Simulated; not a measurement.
# ScH3: one candidate of a structure search, part 2 of 3

The task: take a trial cell of ScH3 to zero force and stress.

DFT PBE, scalar-relativistic, plane waves, PAW. The steps go on from the part before.

**3. A loose first relaxation**

Changes to input.yaml since step 2:

```diff
@@ -31 +31,6 @@
   eigenvalues: true
+relax:
+  adjacent_minimum: "off"
+  f_tol: 0.04
+  max_steps: 70
+  cell: { stress_tol: 0.4 }
```

The run is started by

```sh
$ dft run input.yaml --threads 1 --pin off --max-ram 2560MiB --backend cpu --events-out ev --progress --plain --runs-dir out
```

Output:

```text
Warning: RAYON_NUM_THREADS=1 ignored (pool sized by the plan → 1); use --threads N
Engine: dft, aarch64-unknown-linux-gnu
Pseudopotentials: kind: paw
Pseudopotential: Sc, paw, valence charge 11, recommended cutoff 420 eV (normal), Sc.paw
Pseudopotential: H, paw, valence charge 1, recommended cutoff 420 eV (normal), H.paw
Functional definition: PBE
  parameter kappa = 0.804
  parameter beta = 0.06672455060314922
  exchange = pbe_x(kappa = kappa, mu = beta*pi^2/3)
  correlation = pbe_c(beta = beta)
Crystal: 12 atoms, lattice volume = 293.201 Å³
Basis set: ecut = 420 eV, 5781 PW (Γ), exchange–correlation on 120×120×60 points (8 copies of the dense FFT grid, shifted against one another)
Bands: 33, of which v1, the nominal top of the filled ones, is band 21 counted from 1 (20 counted from 0)
Symmetry: 24 space group operations
Space group: P6/mmm (ITA 191), of the structure as read, at distance tolerance 6.6e-5 Å
k-points: 9 of 36
Non-local potential: Sc, projectors of the file, l = 0: 3, l = 1: 2, l = 2: 3, l = 3: 1
Non-local potential: H, projectors of the file, l = 0: 2, l = 1: 1
PAW form: soft (Blöchl's): semilocal exchange-correlation on the pseudo side does not see the compensation charge
PAW one-centre angular grid: Sc, 590 points (default); XC on 64 Gauss nodes
PAW one-centre angular grid: H, 110 points (default); XC on 64 Gauss nodes
Initial density: superposition of atomic densities (neutral atoms: chi_scale 0, normalization atom), corrected by the library's trained network
Initial wavefunctions: pseudopotential atomic-orbital guess
Functional: x = pbe(κ = 0.804, μ = 0.2195149727645171), c = pbe(β = 0.06672455060314922)
SCF iter   1: F=—  HF=-6548.284173 eV  |F-HF|=—  |Δ(HF+E_count)|=         —  Δρ=3.11e-3  dr2=4.64e-2  ethr=1.77e-3  ⟨swp⟩=5.7  Hψ=1137  notcnv=0
preconditioner: auto → Resta (q_TF=auto, 1.974 Å⁻¹)  ε∞=7.1  [insulator: Δε(μ)=1.496 eV  Ē_g=3.730 eV  σ=0.100 eV  W_gap=1.00  n_scr=32 (ndim 8)  ℏωp=9.2 eV  f_vac=0.303  D(μ)=0.00/eV (n_scr^D=0)  ε∞_Penn≈7.1]
SCF iter   2: F=—  HF=-6548.279051 eV  |F-HF|=—  |Δ(HF+E_count)|=   5.12e-3  Δρ=1.28e-3  dr2=7.66e-3  ethr=1.10e-4  ⟨swp⟩=2.2  Hψ=476  notcnv=0  defer=41
SCF iter   3: F=—  HF=-6548.281868 eV  |F-HF|=—  |Δ(HF+E_count)|=   2.82e-3  Δρ=5.63e-4  dr2=2.90e-3  ethr=1.82e-5  ⟨swp⟩=2.0  Hψ=306  notcnv=0  defer=41
SCF iter   4: F=—  HF=-6548.284408 eV  |F-HF|=—  |Δ(HF+E_count)|=   2.54e-3  Δρ=1.62e-4  dr2=5.20e-4  ethr=6.90e-6  ⟨swp⟩=2.0  Hψ=337  notcnv=0  defer=41
SCF iter   5: F=—  HF=-6548.284998 eV  |F-HF|=—  |Δ(HF+E_count)|=   5.90e-4  Δρ=7.49e-5  dr2=8.30e-5  ethr=1.24e-6  ⟨swp⟩=2.0  Hψ=327  notcnv=0  defer=41
SCF iter   6: F=—  HF=-6548.285064 eV  |F-HF|=—  |Δ(HF+E_count)|=   6.59e-5  Δρ=2.32e-5  dr2=2.14e-6  ethr=1.98e-7  ⟨swp⟩=2.0  Hψ=351  notcnv=0  defer=36
SCF iter   7: F=—  HF=-6548.285065 eV  |F-HF|=—  |Δ(HF+E_count)|=   6.69e-7  Δρ=5.89e-6  dr2=1.53e-7  ethr=5.09e-9  ⟨swp⟩=2.0  Hψ=337  notcnv=0  defer=36
SCF iter   8: F=-6548.285065 eV  HF=-6548.285065 eV  |F-HF|=5.27e-8  |Δ(HF+E_count)|=   1.28e-7  Δρ=1.29e-6  dr2=8.16e-9  ethr=2.38e-10  ⟨swp⟩=8.6  Hψ=1236  notcnv=0
SCF 1 converged in 8 iterations: F = -6548.285065 eV  dr2 = 8.16e-9
relax step   1: F+E_penalty+E_count = -6548.28506462 eV  Δ(F+E_penalty+E_count) = +0.000e0 eV  max|allowed force component| = 7.277e-1 eV/Å  Δτ_max = 0.0000 Å  P = -6.679 GPa  Ω = 293.201 Å³  (8 SCF iters, dr2 threshold 1.00e-7 eV, accepted)
Crystal: 12 atoms, lattice volume = 255.251 Å³
Basis set: ecut = 420 eV, 4995 PW (Γ), exchange–correlation on 120×120×60 points (8 copies of the dense FFT grid, shifted against one another)
Initial density: handed on by an earlier stage of this run
Initial wavefunctions: those handed on with the density
iter 1 solved again at ethr=8.67e-4 eV; its pass at ethr=3.10e-3 eV (dr2=3.64e-1 eV) is discarded
SCF iter   1: F=—  HF=-6550.366114 eV  |F-HF|=—  |Δ(HF+E_count)|=         —  Δρ=1.22e-2  dr2=3.75e-1  ethr=8.67e-4  ⟨swp⟩=1.0  Hψ=1489  notcnv=0
preconditioner: auto → Resta (q_TF=auto, 2.020 Å⁻¹)  ε∞=5.8  [insulator: Δε(μ)=2.083 eV  Ē_g=4.485 eV  σ=0.100 eV  W_gap=1.00  n_scr=32 (ndim 8)  ℏωp=9.9 eV  f_vac=0.227  D(μ)=0.00/eV (n_scr^D=0)  ε∞_Penn≈5.8]
SCF iter   2: F=—  HF=-6550.284222 eV  |F-HF|=—  |Δ(HF+E_count)|=   8.19e-2  Δρ=5.01e-3  dr2=7.26e-2  ethr=8.67e-4  ⟨swp⟩=2.0  Hψ=462  notcnv=0
SCF iter   3: F=—  HF=-6550.273101 eV  |F-HF|=—  |Δ(HF+E_count)|=   1.11e-2  Δρ=1.52e-3  dr2=1.16e-2  ethr=1.73e-4  ⟨swp⟩=2.4  Hψ=464  notcnv=0
SCF iter   4: F=—  HF=-6550.274045 eV  |F-HF|=—  |Δ(HF+E_count)|=   9.44e-4  Δρ=4.20e-4  dr2=1.53e-3  ethr=2.76e-5  ⟨swp⟩=2.0  Hψ=377  notcnv=0
SCF iter   5: F=—  HF=-6550.275040 eV  |F-HF|=—  |Δ(HF+E_count)|=   9.95e-4  Δρ=1.14e-4  dr2=1.46e-4  ethr=3.65e-6  ⟨swp⟩=2.0  Hψ=378  notcnv=0
SCF iter   6: F=—  HF=-6550.275107 eV  |F-HF|=—  |Δ(HF+E_count)|=   6.75e-5  Δρ=4.10e-5  dr2=1.40e-5  ethr=3.48e-7  ⟨swp⟩=2.0  Hψ=378  notcnv=0
SCF iter   7: F=-6550.275100 eV  HF=-6550.275100 eV  |F-HF|=1.07e-7  |Δ(HF+E_count)|=   7.13e-6  Δρ=1.17e-5  dr2=7.89e-7  ethr=2.86e-9  ⟨swp⟩=4.4  Hψ=1210  notcnv=0
SCF 2 converged in 7 iterations: F = -6550.275100 eV  dr2 = 7.89e-7
relax step   2: F+E_penalty+E_count = -6550.27510029 eV  Δ(F+E_penalty+E_count) = -1.990e0 eV  max|allowed force component| = 5.373e-1 eV/Å  Δτ_max = 0.1367 Å  P = -5.466 GPa  Ω = 255.251 Å³  energy of the carried Pulay correction = +1.476e-2 eV  (7 SCF iters, dr2 threshold 1.20e-6 eV, accepted)
Crystal: 12 atoms, lattice volume = 221.934 Å³
Basis set: ecut = 420 eV, 4327 PW (Γ), exchange–correlation on 120×120×60 points (8 copies of the dense FFT grid, shifted against one another)
iter 1 solved again at ethr=7.38e-4 eV; its pass at ethr=3.10e-3 eV (dr2=3.10e-1 eV) is discarded
SCF iter   1: F=—  HF=-6551.571331 eV  |F-HF|=—  |Δ(HF+E_count)|=         —  Δρ=1.23e-2  dr2=3.17e-1  ethr=7.38e-4  ⟨swp⟩=1.0  Hψ=1444  notcnv=0
preconditioner: auto → Resta (q_TF=auto, 2.067 Å⁻¹)  ε∞=5.6  [insulator: Δε(μ)=2.109 eV  Ē_g=4.935 eV  σ=0.100 eV  W_gap=1.00  n_scr=32 (ndim 8)  ℏωp=10.6 eV  f_vac=0.203  D(μ)=0.00/eV (n_scr^D=0)  ε∞_Penn≈5.6]
SCF iter   2: F=—  HF=-6551.503263 eV  |F-HF|=—  |Δ(HF+E_count)|=   6.81e-2  Δρ=5.43e-3  dr2=7.53e-2  ethr=7.38e-4  ⟨swp⟩=2.0  Hψ=461  notcnv=0
SCF iter   3: F=—  HF=-6551.490271 eV  |F-HF|=—  |Δ(HF+E_count)|=   1.30e-2  Δρ=1.36e-3  dr2=9.15e-3  ethr=1.79e-4  ⟨swp⟩=2.7  Hψ=477  notcnv=0
SCF iter   4: F=—  HF=-6551.491655 eV  |F-HF|=—  |Δ(HF+E_count)|=   1.38e-3  Δρ=4.43e-4  dr2=1.57e-3  ethr=2.18e-5  ⟨swp⟩=2.0  Hψ=372  notcnv=0
SCF iter   5: F=—  HF=-6551.492782 eV  |F-HF|=—  |Δ(HF+E_count)|=   1.13e-3  Δρ=1.32e-4  dr2=1.37e-4  ethr=3.73e-6  ⟨swp⟩=2.0  Hψ=378  notcnv=0
SCF iter   6: F=—  HF=-6551.492985 eV  |F-HF|=—  |Δ(HF+E_count)|=   2.03e-4  Δρ=4.54e-5  dr2=1.11e-5  ethr=3.27e-7  ⟨swp⟩=2.0  Hψ=378  notcnv=0
SCF iter   7: F=-6551.492984 eV  HF=-6551.492984 eV  |F-HF|=6.66e-7  |Δ(HF+E_count)|=   1.43e-6  Δρ=1.18e-5  dr2=5.75e-7  ethr=2.86e-9  ⟨swp⟩=4.1  Hψ=1206  notcnv=0
SCF 3 converged in 7 iterations: F = -6551.492984 eV  dr2 = 5.75e-7
relax step   3: F+E_penalty+E_count = -6551.49298445 eV  Δ(F+E_penalty+E_count) = -1.218e0 eV  max|allowed force component| = 4.365e-1 eV/Å  Δτ_max = 0.1056 Å  P = -2.979 GPa  Ω = 221.934 Å³  energy of the carried Pulay correction = +2.951e-2 eV  (7 SCF iters, dr2 threshold 1.20e-6 eV, accepted)
Crystal: 12 atoms, lattice volume = 198.554 Å³
Basis set: ecut = 420 eV, 3907 PW (Γ), exchange–correlation on 120×120×60 points (8 copies of the dense FFT grid, shifted against one another)
iter 1 solved again at ethr=1.08e-3 eV; its pass at ethr=3.10e-3 eV (dr2=4.52e-1 eV) is discarded
SCF iter   1: F=—  HF=-6552.207826 eV  |F-HF|=—  |Δ(HF+E_count)|=         —  Δρ=1.58e-2  dr2=4.60e-1  ethr=1.08e-3  ⟨swp⟩=1.0  Hψ=1437  notcnv=0
preconditioner: auto → Resta (q_TF=auto, 2.106 Å⁻¹)  ε∞=5.5  [insulator: Δε(μ)=2.316 eV  Ē_g=5.267 eV  σ=0.100 eV  W_gap=1.00  n_scr=32 (ndim 8)  ℏωp=11.2 eV  f_vac=0.179  D(μ)=0.00/eV (n_scr^D=0)  ε∞_Penn≈5.5]
SCF iter   2: F=—  HF=-6552.110952 eV  |F-HF|=—  |Δ(HF+E_count)|=   9.69e-2  Δρ=7.56e-3  dr2=1.17e-1  ethr=1.08e-3  ⟨swp⟩=2.1  Hψ=462  notcnv=0
SCF iter   3: F=—  HF=-6552.082447 eV  |F-HF|=—  |Δ(HF+E_count)|=   2.85e-2  Δρ=1.13e-3  dr2=4.43e-3  ethr=2.80e-4  ⟨swp⟩=2.0  Hψ=486  notcnv=0
SCF iter   4: F=—  HF=-6552.083174 eV  |F-HF|=—  |Δ(HF+E_count)|=   7.28e-4  Δρ=4.13e-4  dr2=7.59e-4  ethr=1.05e-5  ⟨swp⟩=2.0  Hψ=362  notcnv=0
SCF iter   5: F=—  HF=-6552.083986 eV  |F-HF|=—  |Δ(HF+E_count)|=   8.11e-4  Δρ=9.57e-5  dr2=4.82e-5  ethr=1.81e-6  ⟨swp⟩=2.0  Hψ=378  notcnv=0
SCF iter   6: F=—  HF=-6552.084025 eV  |F-HF|=—  |Δ(HF+E_count)|=   3.91e-5  Δρ=2.82e-5  dr2=3.67e-6  ethr=1.15e-7  ⟨swp⟩=2.0  Hψ=378  notcnv=0
SCF iter   7: F=-6552.084019 eV  HF=-6552.084019 eV  |F-HF|=5.11e-8  |Δ(HF+E_count)|=   5.55e-6  Δρ=6.74e-6  dr2=2.05e-7  ethr=2.86e-9  ⟨swp⟩=6.3  Hψ=1183  notcnv=0
SCF 4 converged in 7 iterations: F = -6552.084019 eV  dr2 = 2.05e-7
relax step   4: F+E_penalty+E_count = -6552.08401911 eV  Δ(F+E_penalty+E_count) = -5.910e-1 eV  max|allowed force component| = 1.822e-1 eV/Å  Δτ_max = 0.1949 Å  P = -0.391 GPa  Ω = 198.554 Å³  energy of the carried Pulay correction = +4.107e-2 eV  (7 SCF iters, dr2 threshold 1.20e-6 eV, accepted)
Crystal: 12 atoms, lattice volume = 193.734 Å³
Basis set: ecut = 420 eV, 3793 PW (Γ), exchange–correlation on 120×120×60 points (8 copies of the dense FFT grid, shifted against one another)
iter 1 solved again at ethr=4.22e-4 eV; its pass at ethr=3.10e-3 eV (dr2=1.77e-1 eV) is discarded
SCF iter   1: F=—  HF=-6552.213672 eV  |F-HF|=—  |Δ(HF+E_count)|=         —  Δρ=9.27e-3  dr2=1.78e-1  ethr=4.22e-4  ⟨swp⟩=1.0  Hψ=1451  notcnv=0
preconditioner: auto → Resta (q_TF=auto, 2.115 Å⁻¹)  ε∞=5.7  [insulator: Δε(μ)=2.353 eV  Ē_g=5.201 eV  σ=0.100 eV  W_gap=1.00  n_scr=32 (ndim 8)  ℏωp=11.3 eV  f_vac=0.185  D(μ)=0.00/eV (n_scr^D=0)  ε∞_Penn≈5.7]
SCF iter   2: F=—  HF=-6552.177623 eV  |F-HF|=—  |Δ(HF+E_count)|=   3.60e-2  Δρ=4.68e-3  dr2=5.09e-2  ethr=4.22e-4  ⟨swp⟩=1.3  Hψ=300  notcnv=0
SCF iter   3: F=—  HF=-6552.162900 eV  |F-HF|=—  |Δ(HF+E_count)|=   1.47e-2  Δρ=5.66e-4  dr2=8.67e-4  ethr=1.21e-4  ⟨swp⟩=2.0  Hψ=376  notcnv=0
SCF iter   4: F=—  HF=-6552.162847 eV  |F-HF|=—  |Δ(HF+E_count)|=   5.27e-5  Δρ=2.10e-4  dr2=1.13e-4  ethr=2.06e-6  ⟨swp⟩=3.0  Hψ=515  notcnv=0
SCF iter   5: F=—  HF=-6552.162904 eV  |F-HF|=—  |Δ(HF+E_count)|=   5.66e-5  Δρ=3.68e-5  dr2=1.04e-5  ethr=2.69e-7  ⟨swp⟩=2.0  Hψ=377  notcnv=0
SCF iter   6: F=—  HF=-6552.162909 eV  |F-HF|=—  |Δ(HF+E_count)|=   5.34e-6  Δρ=1.42e-5  dr2=1.29e-6  ethr=2.86e-9  ⟨swp⟩=6.3  Hψ=1160  notcnv=0
SCF iter   7: F=-6552.162909 eV  HF=-6552.162909 eV  |F-HF|=2.96e-7  |Δ(HF+E_count)|=   3.36e-7  Δρ=3.73e-6  dr2=8.83e-8  ethr=2.86e-9  ⟨swp⟩=5.0  Hψ=1042  notcnv=0
SCF 5 converged in 7 iterations: F = -6552.162909 eV  dr2 = 8.83e-8
relax step   5: F+E_penalty+E_count = -6552.16290899 eV  Δ(F+E_penalty+E_count) = -7.889e-2 eV  max|allowed force component| = 4.729e-3 eV/Å  Δτ_max = 0.1249 Å  P = -0.261 GPa  Ω = 193.734 Å³  energy of the carried Pulay correction = +4.359e-2 eV  (7 SCF iters, dr2 threshold 1.20e-6 eV, accepted)
Crystal: 12 atoms, lattice volume = 191.775 Å³
Basis set: ecut = 420 eV, 3721 PW (Γ), exchange–correlation on 120×120×60 points (8 copies of the dense FFT grid, shifted against one another)
iter 1 solved again at ethr=4.70e-6 eV; its pass at ethr=3.10e-3 eV (dr2=1.97e-3 eV) is discarded
SCF iter   1: F=—  HF=-6552.165742 eV  |F-HF|=—  |Δ(HF+E_count)|=         —  Δρ=1.02e-3  dr2=1.92e-3  ethr=4.70e-6  ⟨swp⟩=2.0  Hψ=1252  notcnv=0
preconditioner: auto → Resta (q_TF=auto, 2.118 Å⁻¹)  ε∞=5.8  [insulator: Δε(μ)=2.189 eV  Ē_g=5.189 eV  σ=0.100 eV  W_gap=1.00  n_scr=32 (ndim 8)  ℏωp=11.4 eV  f_vac=0.185  D(μ)=0.00/eV (n_scr^D=0)  ε∞_Penn≈5.8]
SCF iter   2: F=—  HF=-6552.165364 eV  |F-HF|=—  |Δ(HF+E_count)|=   3.78e-4  Δρ=4.88e-4  dr2=5.18e-4  ethr=4.58e-6  ⟨swp⟩=1.7  Hψ=310  notcnv=0
SCF iter   3: F=—  HF=-6552.165277 eV  |F-HF|=—  |Δ(HF+E_count)|=   8.69e-5  Δρ=9.41e-5  dr2=3.54e-5  ethr=1.23e-6  ⟨swp⟩=2.0  Hψ=362  notcnv=0
SCF iter   4: F=—  HF=-6552.165375 eV  |F-HF|=—  |Δ(HF+E_count)|=   9.79e-5  Δρ=3.39e-5  dr2=7.04e-6  ethr=8.44e-8  ⟨swp⟩=2.2  Hψ=372  notcnv=0
SCF iter   5: F=-6552.165374 eV  HF=-6552.165375 eV  |F-HF|=9.39e-7  |Δ(HF+E_count)|=   3.18e-7  Δρ=9.22e-6  dr2=4.04e-7  ethr=9.91e-10  ⟨swp⟩=3.4  Hψ=1007  notcnv=0
SCF 6 converged in 5 iterations: F = -6552.165374 eV  dr2 = 4.04e-7
relax step   6: F+E_penalty+E_count = -6552.16537399 eV  Δ(F+E_penalty+E_count) = -2.465e-3 eV  max|allowed force component| = 3.064e-3 eV/Å  Δτ_max = 0.0078 Å  P = +0.078 GPa  Ω = 191.775 Å³  energy of the carried Pulay correction = +4.462e-2 eV  (5 SCF iters, dr2 threshold 4.16e-7 eV, accepted)
Basis set: ecut = 420 eV, 3721 PW (Γ), exchange–correlation on 108×108×54 points (8 copies of the dense FFT grid, shifted against one another)
Initial wavefunctions: pseudopotential atomic-orbital guess (no wavefunctions were taken with the density)
iter 1 solved again at ethr=2.05e-7 eV; its pass at ethr=3.10e-3 eV (dr2=8.60e-5 eV) is discarded
SCF iter   1: F=—  HF=-6552.146378 eV  |F-HF|=—  |Δ(HF+E_count)|=         —  Δρ=5.52e-4  dr2=5.70e-5  ethr=2.05e-7  ⟨swp⟩=2.9  Hψ=1820  notcnv=0
preconditioner: auto → Resta (q_TF=auto, 2.118 Å⁻¹)  ε∞=5.8  [insulator: Δε(μ)=2.177 eV  Ē_g=5.179 eV  σ=0.100 eV  W_gap=1.00  n_scr=32 (ndim 8)  ℏωp=11.4 eV  f_vac=0.188  D(μ)=0.00/eV (n_scr^D=0)  ε∞_Penn≈5.8]
SCF iter   2: F=—  HF=-6552.146715 eV  |F-HF|=—  |Δ(HF+E_count)|=   3.37e-4  Δρ=2.83e-4  dr2=1.45e-5  ethr=1.36e-7  ⟨swp⟩=2.4  Hψ=380  notcnv=0
SCF iter   3: F=—  HF=-6552.146835 eV  |F-HF|=—  |Δ(HF+E_count)|=   1.20e-4  Δρ=2.21e-5  dr2=2.37e-7  ethr=3.44e-8  ⟨swp⟩=2.0  Hψ=378  notcnv=0
SCF iter   4: F=—  HF=-6552.146836 eV  |F-HF|=—  |Δ(HF+E_count)|=   1.23e-6  Δρ=2.35e-6  dr2=1.93e-8  ethr=5.64e-10  ⟨swp⟩=3.0  Hψ=486  notcnv=0
SCF iter   5: F=-6552.146836 eV  HF=-6552.146836 eV  |F-HF|=6.10e-9  |Δ(HF+E_count)|=   4.41e-8  Δρ=8.62e-7  dr2=2.43e-9  ethr=1.83e-11  ⟨swp⟩=5.1  Hψ=905  notcnv=0
SCF 7 converged in 5 iterations: F = -6552.146836 eV  dr2 = 2.43e-9
relax step   7: F+E_penalty+E_count = -6552.14683618 eV  Δ(F+E_penalty+E_count) = +1.854e-2 eV  max|allowed force component| = 3.841e-3 eV/Å  Δτ_max = 0.0000 Å  P = +0.008 GPa  Ω = 191.775 Å³  stress off target by 4.56e-2 GPa  SCF on the basis re-selected at this cell (its energy is not comparable with the rows above)  (5 SCF iters)
basis re-selected at this cell: Δ(F+E_penalty+E_count) = +1.854e-2 eV, ΔP = -0.070 GPa vs the last step (what re-selecting the basis moved, of the pressure what is left beyond the Pulay correction that the steps carried, after the strain that the cell walked since its last selection, with what the two solves' SCF thresholds leave and, on support functions, any second-order correction that the steps lacked; it is no measure of the basis error at this ecutwfc). The dense FFT grid was sized anew with the basis: this SCF ran on 54×54×27 points, the steps before it on 60×60×30, so part of this shift can come from that change (see relax.cell in the input reference). This SCF's stress stands 4.56e-2 GPa from its target on what of the cell is left free (relax.cell.stress_tol is 4.00e-1 GPa) and its largest allowed force component is 3.84e-3 eV/Å (relax.f_tol is 4.00e-2 eV/Å): within both
SCF converged after 5 iterations
Free energy (F): -6552.146836 eV
Harris-Foulkes:  -6552.146836 eV  (|F-HF|=6.10e-9)
Internal energy: -6552.146836 eV  (E = F + TS)
E sigma→0 (E₀):  -6552.146836 eV
Fermi energy:    0.642152 eV
--- Per-component energies (eV) ---
  E_band       = -814.676257
  E_kinetic    = 901.487033
  E_local      = -4205.457262  (includes V_loc(G=0)·N_el)
  E_nonlocal   = 250.353609
  E_hartree    = 1538.617754
  E_xc         = -394.055763
  E_vxc        = -491.541531  (∫ρ·V_xc dr)
  E_paw        = -2866.559207  (= ΣΔE_a)
  E_vpaw       = -346.742332  (= ΣTr[D̂ρ^β])
  E_aug_tail   = -0.011591  (compensation charges beyond the density's cutoff)
  E_ewald      = -1776.521410
  E_smearing   = -0.000000  (= −TS)
  E_closure    = 0.000000  (closes the sum)
  Σ components = -6552.146836   (vs F -6552.146836, Δ=0.00e0)
--- Forces (eV/Å), atoms counted from 1 ---
  atom   1  Sc     0.00000000     0.00000000     0.00000000
  atom   2  Sc    -0.00000000     0.00000000    -0.00000000
  atom   3  Sc     0.00000000     0.00000000     0.00000000
  atom   4  H      0.00000000    -0.00000000     0.00000000
  atom   5  H      0.00332598     0.00192026     0.00000000
  atom   6  H     -0.00332598    -0.00192026    -0.00000000
  atom   7  H     -0.00332598     0.00192026     0.00000000
  atom   8  H      0.00332598    -0.00192026    -0.00000000
  atom   9  H      0.00000000     0.00000000     0.00000000
  atom  10  H      0.00000000    -0.00384051    -0.00000000
  atom  11  H      0.00000000     0.00384051     0.00000000
  atom  12  H     -0.00000000    -0.00000000     0.00000000
  max |Σ_I F_I| component: 4.34e-19 eV/Å
--- Stress (GPa, compression-positive) ---
       -0.010932      -0.000000      -0.000000
       -0.000000      -0.010932       0.000000
       -0.000000       0.000000       0.045612
  P = ⅓ Tr σ = 0.0079 GPa (0.079 kbar)
--- Band table (eV; the first three rows and the last of 9) ---
  k-point 0: bands = ["-48.7021", "-48.6966", "-48.6966", "-27.3085", "-27.3085", "-27.3040", "-27.2614", "-27.2539", "-27.2487", "-27.2487", "-27.2249", "-27.2249", "-4.3226", "-2.8232", "-2.8232", "-1.9117", "-1.7670", "-1.7670", "-1.3651", "-0.9079", "-0.9079", "1.9904", "3.0900", "3.3448", "3.3448", "3.4441", "3.4441", "3.6261", "3.7811", "3.8669", "3.8669", "4.4821", "4.4821"]
  k-point 1: bands = ["-48.7007", "-48.6952", "-48.6952", "-27.3070", "-27.3070", "-27.3023", "-27.2822", "-27.2764", "-27.2764", "-27.2602", "-27.2237", "-27.2237", "-3.8404", "-2.3294", "-2.3294", "-1.6732", "-1.4231", "-1.4231", "-1.1402", "-0.7052", "-0.7052", "2.1373", "2.4065", "2.8213", "2.8213", "3.4787", "3.4787", "3.4936", "3.6122", "3.6122", "3.6387", "4.3514", "4.3514"]
  k-point 2: bands = ["-48.6994", "-48.6938", "-48.6938", "-27.3102", "-27.3056", "-27.3056", "-27.3039", "-27.3039", "-27.3007", "-27.2590", "-27.2225", "-27.2225", "-3.2709", "-2.0130", "-2.0130", "-1.3901", "-0.8407", "-0.5576", "-0.5576", "-0.4485", "-0.4485", "1.7297", "2.2795", "2.2795", "2.2955", "3.2475", "3.3891", "3.3891", "3.4470", "3.4470", "3.6513", "3.7684", "3.7684"]
  k-point 8: bands = ["-48.6966", "-48.6966", "-48.6938", "-27.3070", "-27.3070", "-27.3039", "-27.2970", "-27.2860", "-27.2860", "-27.2581", "-27.2581", "-27.2312", "-2.5170", "-2.5170", "-1.4855", "-1.3281", "-1.0427", "-1.0427", "-0.9959", "-0.9959", "-0.5949", "2.3897", "2.3897", "2.4498", "2.9102", "2.9102", "2.9640", "2.9640", "3.1824", "3.6386", "3.7810", "3.8772", "3.8772"]
--- Relaxed structure (6 steps of the walk, 6 accepted, 1 SCFs on fresh bases) ---
  F+E_penalty+E_count = -6552.14683618 eV   max|allowed force component| = 3.841e-3 eV/Å   (the final SCF, on the basis selected at the relaxed cell)
  cell:  # Å, volume = 191.7746 Å³
    - [7.547324583434703, 6.729744820626267e-34, 1.3459489641252534e-33]
    - [-3.7736622917173515, 6.536174819861258, 4.926515130671925e-34]
    - [-6.9076420388350435e-34, 6.9076420388350435e-34, 3.887535426621105]
  atoms:
    - { symbol: Sc, position: [0.49999999999999994, -2.7804078490916666e-19, -1.0103402117205902e-34] }
    - { symbol: Sc, position: [0.5, 0.5, 2.4203658144341092e-34] }
    - { symbol: Sc, position: [2.7755575615628914e-17, 0.5, -3.825854188682627e-34] }
    - { symbol: H, position: [0.49999999999999994, -2.780407849091667e-19, 0.5] }
    - { symbol: H, position: [0.5755995031929958, 0.787799751596498, 8.069355580013443e-34] }
    - { symbol: H, position: [0.4244004968070041, 0.21220024840350205, 7.997508333392401e-34] }
    - { symbol: H, position: [0.21220024840350207, 0.787799751596498, -9.937641257692026e-34] }
    - { symbol: H, position: [0.7877997515964978, 0.21220024840350205, -9.063827185994328e-34] }
    - { symbol: H, position: [0.5, 0.5, 0.5] }
    - { symbol: H, position: [0.21220024840350205, 0.4244004968070041, 3.255590056403709e-34] }
    - { symbol: H, position: [0.7877997515964981, 0.5755995031929959, 2.177881357088097e-34] }
    - { symbol: H, position: [2.7755575615628914e-17, 0.5, 0.5] }
```

Run time: 70 s. Hardware: 1 thread of Arm Neoverse N1, shared host; peak memory 0.48 GiB.

Step by step:

```csv
step,E - E(step 1) (eV/cell),largest force component (eV/Å),pressure (GPa),volume (Å³)
1,0.0000,0.7277,-6.68,293.20
2,-1.9900,0.5373,-5.47,255.25
3,-3.2079,0.4365,-2.98,221.93
4,-3.7990,0.1822,-0.39,198.55
5,-3.8778,0.0047,-0.26,193.73
6,-3.8803,0.0031,0.08,191.77
7,-3.8618,0.0038,0.01,191.77
```

Step 1 is the start. Step 7 repeats the geometry before it on a plane-wave basis chosen anew for that cell, so its energy need not be comparable with the rows above.

|  | before | after | change |
| --- | --- | --- | --- |
| a (Å) | 8.705 | 7.547 | -13.3 % |
| b (Å) | 8.705 | 7.547 | -13.3 % |
| c (Å) | 4.468 | 3.888 | -13.0 % |
| volume (Å³/atom) | 24.43 | 15.98 | -34.6 % |
| shortest distance (Å) | 2.176 | 1.944 | -10.7 % |
| space group (0.01 Å) | P6/mmm | P6/mmm | same |

Forces and stress were held to the start's 24 operations: a distortion of lower symmetry was not tested.

(Part 2 of 3 ends here.)
